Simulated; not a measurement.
# Sr2CoF3 (element-swapped structure): how the settings move a single-point run

How sensitive is a single-point run of Sr2CoF3 (element-swapped structure) to its settings? A reference run comes first, then four runs with altered input.

Method: reference: DFT r2SCAN, plane waves, PAW, scalar-relativistic, no spin polarisation.

**1. The starting structure**

Symmetry: C2/m, No. 12, monoclinic system. Conventional cell: a = 5.080 Å, b = 5.205 Å, c = 11.479 Å, α = 90.00°, β = 98.05°, γ = 90.00°. Sr (site symmetry m) is surrounded by 4 F at 2.45 to 2.73 Å. F (site symmetry m) has 1 Co at 1.80 Å and 1 Sr at 2.45 Å as nearest neighbours. Co (site symmetry 2/m) is surrounded by 6 F at 1.80 to 2.60 Å. F (site symmetry 2/m) is surrounded by 4 Co at 2.54 to 2.60 Å and 2 Sr at 2.59 Å.

As a file:

```xyz
6
Lattice="2.5400 2.6023 0.0000 2.5400 -2.6023 0.0000 1.6075 0.0000 -11.3657" Properties=species:S:1:pos:R:3 pbc="T T T"
Sr    3.3698    0.0000   -8.2742
Sr    3.3175    0.0000   -3.0915
F     1.0561    0.0000   -7.4672
F     0.5514    0.0000   -3.8984
Co    0.8037    0.0000   -5.6828
F     3.3437    0.0000   -5.6828
```

**2. Baseline**

File input.yaml:

```yaml
crystal:
  lattice:
    - [2.539962, 2.602302, 0.0]
    - [2.539962, -2.602302, 0.0]
    - [1.607451, 0.0, -11.365666]
  atoms:
    - { symbol: Sr, position: [0.433, 0.433, 0.728] }
    - { symbol: Sr, position: [0.567, 0.567, 0.272] }
    - { symbol: F, position: [0.0, 0.0, 0.657] }
    - { symbol: F, position: [0.0, 0.0, 0.343] }
    - { symbol: Co, position: [0.0, 0.0, 0.5] }
    - { symbol: F, position: [0.5, 0.5, 0.5] }
  symmetry: { tolerance: 0.0003 }
kpoints:
  mp_grid: { grid: [5, 5, 2], shift: [0, 0, 0] }
magnetization:
  spin_polarized: false
scf:
  occupations: { method: gaussian, width: 0.1188 }
hamiltonian:
  pseudopotentials: { kind: paw }
  xc: r2scan
basis:
  ecutwfc: 500
output:
  forces: true
  stress: true
  eigenvalues: true
```

The run is started by

```bash
> dft run input.yaml --threads 1 --pin off --max-ram 2560MiB --backend cpu --events-out ev --progress --plain --runs-dir out
```

Log (excerpt; [...] marks lines left out):

```text
Warning: RAYON_NUM_THREADS=1 ignored (pool sized by the plan → 1); use --threads N
[...]
Pseudopotentials: kind: paw
Pseudopotential: Sr, paw, valence charge 10, recommended cutoff 500 eV (meta_gga), Sr.paw
Pseudopotential: F, paw, valence charge 7, recommended cutoff 500 eV (meta_gga), F.paw
Pseudopotential: Co, paw, valence charge 17, recommended cutoff 500 eV (meta_gga), Co.paw
Functional definition: r2SCAN
[...]
Crystal: 6 atoms, lattice volume = 150.248 Å³
Basis set: ecut = 500 eV, 3833 PW (Γ), exchange–correlation on 108×108×360 points (64 copies of the dense FFT grid, shifted against one another)
Bands: 35, of which v1, the nominal top of the filled ones, is band 29 counted from 1 (28 counted from 0)
Symmetry: 4 space group operations
Space group: C2/m (ITA 12), of the structure as read, at distance tolerance 1.6e-3 Å
k-points: 18 of 50
[...]
SCF iter   1: F=—  HF=-14672.436076 eV  |F-HF|=—  |Δ(HF+E_count)|=         —  Δρ=4.67e-2  dr2=4.19e0  dr2_τ=1.91e-1  ethr=1.77e-3  ⟨swp⟩=9.2  Hψ=3411  notcnv=0
[...]
SCF iter  12: F=-14672.513005 eV  HF=-14672.513005 eV  |F-HF|=1.36e-8  |Δ(HF+E_count)|=   1.11e-9  Δρ=4.43e-6  dr2=2.21e-8  dr2_τ=9.41e-10  ethr=1.72e-10  ⟨swp⟩=9.4  Hψ=2872  notcnv=0
[...]
SCF converged after 12 iterations
Free energy (F): -14672.513005 eV
[...]
E sigma→0 (E₀):  -14672.490968 eV
Entropy (-TS):   -0.044075 eV (-7.346 meV/atom)
Fermi energy:    6.449677 eV
[...]
--- Forces (eV/Å), atoms counted from 1 ---
  atom   1  Sr     0.24556867     0.00000000     0.83483206
  atom   2  Sr    -0.24556867     0.00000000    -0.83483206
  atom   3  F     -0.00323560     0.00000000    -2.12423562
  atom   4  F      0.00323560     0.00000000     2.12423562
  atom   5  Co     0.00000000     0.00000000     0.00000000
  atom   6  F      0.00000000     0.00000000     0.00000000
[...]
--- Stress (GPa, compression-positive) ---
        1.230599       0.000000      -1.352270
        0.000000       0.486939       0.000000
       -1.352265       0.000000       1.916560
  P = ⅓ Tr σ = 1.2114 GPa (12.114 kbar)
--- Band table (eV; the first three rows and the last of 18) ---
[...]
```

It took 20 s on 1 thread of Arm Neoverse V1, shared host; peak memory 0.7 GiB.

**3. Changed: mp_grid.grid [6, 6, 2]**

Changes to input.yaml since step 2:

```diff
@@ -14,3 +14,3 @@
 kpoints:
-  mp_grid: { grid: [5, 5, 2], shift: [0, 0, 0] }
+  mp_grid: { grid: [6, 6, 2], shift: [0, 0, 0] }
 magnetization:
```

The run is started by

```bash
> dft run input.yaml --threads 1 --pin off --max-ram 2560MiB --backend cpu --events-out ev --progress --plain --runs-dir out
```

Log (excerpt; [...] marks lines left out):

```text
Warning: RAYON_NUM_THREADS=1 ignored (pool sized by the plan → 1); use --threads N
[...]
[... 5 set-up lines as earlier in the session ...]
[...]
Crystal: 6 atoms, lattice volume = 150.248 Å³
Basis set: ecut = 500 eV, 3833 PW (Γ), exchange–correlation on 108×108×360 points (64 copies of the dense FFT grid, shifted against one another)
Bands: 35, of which v1, the nominal top of the filled ones, is band 29 counted from 1 (28 counted from 0)
[... 2 set-up lines as earlier in the session ...]
k-points: 26 of 72
[...]
SCF iter  10: F=-14672.551453 eV  HF=-14672.551453 eV  |F-HF|=1.30e-8  |Δ(HF+E_count)|=   5.12e-8  Δρ=3.50e-6  dr2=1.22e-8  dr2_τ=1.35e-9  ethr=1.72e-10  ⟨swp⟩=11.7  Hψ=4877  notcnv=0
[...]
SCF converged after 10 iterations
Free energy (F): -14672.551453 eV
[...]
E sigma→0 (E₀):  -14672.533990 eV
Entropy (-TS):   -0.034927 eV (-5.821 meV/atom)
Fermi energy:    6.456305 eV
[...]
--- Forces (eV/Å), atoms counted from 1 ---
  atom   1  Sr     0.23686804     0.00000000     0.88034294
  atom   2  Sr    -0.23686804     0.00000000    -0.88034294
  atom   3  F      0.01163332     0.00000000    -2.19353912
  atom   4  F     -0.01163332     0.00000000     2.19353912
  atom   5  Co     0.00000000     0.00000000     0.00000000
  atom   6  F      0.00000000     0.00000000     0.00000000
[...]
--- Stress (GPa, compression-positive) ---
        1.436399       0.000000      -1.379120
        0.000000       0.712445       0.000000
       -1.379101       0.000000       1.296975
  P = ⅓ Tr σ = 1.1486 GPa (11.486 kbar)
--- Band table (eV; the first three rows and the last of 26) ---
[...]
```

Wall time 23 s (1 thread of Arm Neoverse V1, shared host); peak memory 0.72 GiB.

Changing the k-point mesh moves the energy by -6.4 meV/atom, and the largest force goes from 2.12 to 2.19 eV/Å. Sampling errors of the energy have no fixed sign.

**4. Variant: scf.algorithm density_mixing**

Changes to input.yaml since step 2:

```diff
@@ -19,2 +19,3 @@
   occupations: { method: gaussian, width: 0.1188 }
+  algorithm: density_mixing
 hamiltonian:
@@ -28 +29,5 @@
   eigenvalues: true
+  write_density: true
+  write_potential: true
+  elf: true
+  volumetric_format: npy
```

The run is started by

```bash
> dft run input.yaml --threads 1 --pin off --max-ram 2560MiB --backend cpu --events-out ev --progress --plain --runs-dir out
```

Log (excerpt; [...] marks lines left out):

```text
Warning: RAYON_NUM_THREADS=1 ignored (pool sized by the plan → 1); use --threads N
[...]
[... 5 set-up lines as earlier in the session ...]
[...]
Crystal: 6 atoms, lattice volume = 150.248 Å³
Basis set: ecut = 500 eV, 3833 PW (Γ), exchange–correlation on 108×108×360 points (64 copies of the dense FFT grid, shifted against one another)
Bands: 35, of which v1, the nominal top of the filled ones, is band 29 counted from 1 (28 counted from 0)
[... 2 set-up lines as earlier in the session ...]
k-points: 18 of 50
[...]
SCF iter  12: F=-14672.513005 eV  HF=-14672.513005 eV  |F-HF|=1.36e-8  |Δ(HF+E_count)|=   1.12e-9  Δρ=4.43e-6  dr2=2.21e-8  dr2_τ=9.40e-10  ethr=1.72e-10  ⟨swp⟩=14.8  Hψ=5249  notcnv=0
[...]
SCF converged after 12 iterations
Free energy (F): -14672.513005 eV
[...]
E sigma→0 (E₀):  -14672.490968 eV
Entropy (-TS):   -0.044075 eV (-7.346 meV/atom)
Fermi energy:    6.449677 eV
[...]
--- Forces (eV/Å), atoms counted from 1 ---
  atom   1  Sr     0.24556877     0.00000000     0.83483323
  atom   2  Sr    -0.24556877     0.00000000    -0.83483323
  atom   3  F     -0.00323570     0.00000000    -2.12423568
  atom   4  F      0.00323570     0.00000000     2.12423568
  atom   5  Co     0.00000000     0.00000000     0.00000000
  atom   6  F      0.00000000     0.00000000     0.00000000
[...]
--- Stress (GPa, compression-positive) ---
        1.230598       0.000000      -1.352269
        0.000000       0.486939       0.000000
       -1.352265       0.000000       1.916560
  P = ⅓ Tr σ = 1.2114 GPa (12.114 kbar)
--- Band table (eV; the first three rows and the last of 18) ---
[...]
```

It took 24 s on 1 thread of Arm Neoverse V1, shared host; peak memory 0.7 GiB.

Energy and cycle count are those of the reference, so the change (solver) left the result and the number of cycles as they were.

**5. Changed: occupations.method fermi_dirac, occupations.width 0.15**

Changes to input.yaml since step 2:

```diff
@@ -18,3 +18,3 @@
 scf:
-  occupations: { method: gaussian, width: 0.1188 }
+  occupations: { method: fermi_dirac, width: 0.15 }
 hamiltonian:
```

The run is started by

```bash
> dft run input.yaml --threads 1 --pin off --max-ram 2560MiB --backend cpu --events-out ev --progress --plain --runs-dir out
```

Log (excerpt; [...] marks lines left out):

```text
Warning: RAYON_NUM_THREADS=1 ignored (pool sized by the plan → 1); use --threads N
band count auto-derived: 36 (N_el = 58.0; filled up to band 29; 35 by the electrons, moments and atoms)
[...]
[... 5 set-up lines as earlier in the session ...]
[...]
Crystal: 6 atoms, lattice volume = 150.248 Å³
Basis set: ecut = 500 eV, 3833 PW (Γ), exchange–correlation on 108×108×360 points (64 copies of the dense FFT grid, shifted against one another)
Bands: 36, of which v1, the nominal top of the filled ones, is band 29 counted from 1 (28 counted from 0)
[... 1 set-up line as earlier in the session ...]
[...]
SCF iter  11: F=-14672.715268 eV  HF=-14672.715268 eV  |F-HF|=1.08e-9  |Δ(HF+E_count)|=   4.93e-9  Δρ=4.06e-6  dr2=1.85e-8  dr2_τ=2.09e-9  ethr=1.72e-10  ⟨swp⟩=5.8  Hψ=2968  notcnv=0
[...]
SCF converged after 11 iterations
Free energy (F): -14672.715268 eV
[...]
E sigma→0 (E₀):  -14672.503798 eV
Entropy (-TS):   -0.422939 eV (-70.490 meV/atom)
Fermi energy:    6.424445 eV
[...]
--- Forces (eV/Å), atoms counted from 1 ---
  atom   1  Sr     0.25780901     0.00000000     0.84440576
  atom   2  Sr    -0.25780901     0.00000000    -0.84440576
  atom   3  F     -0.01078508     0.00000000    -2.18527190
  atom   4  F      0.01078508     0.00000000     2.18527190
  atom   5  Co     0.00000000     0.00000000     0.00000000
  atom   6  F      0.00000000     0.00000000     0.00000000
[...]
--- Stress (GPa, compression-positive) ---
        1.464192       0.000000      -1.403192
        0.000000       0.584540       0.000000
       -1.403203       0.000000       1.884266
  P = ⅓ Tr σ = 1.3110 GPa (13.110 kbar)
--- Band table (eV; the first three rows and the last of 18) ---
[...]
```

Wall time 20 s (1 thread of Arm Neoverse V1, shared host); peak memory 0.7 GiB.

Changing the smearing moves the energy by -2.1 meV/atom (σ→0 values), and the largest force goes from 2.12 to 2.19 eV/Å. Cost: 11 SCF cycles against 12.

(Continued in part 2 of 2.)
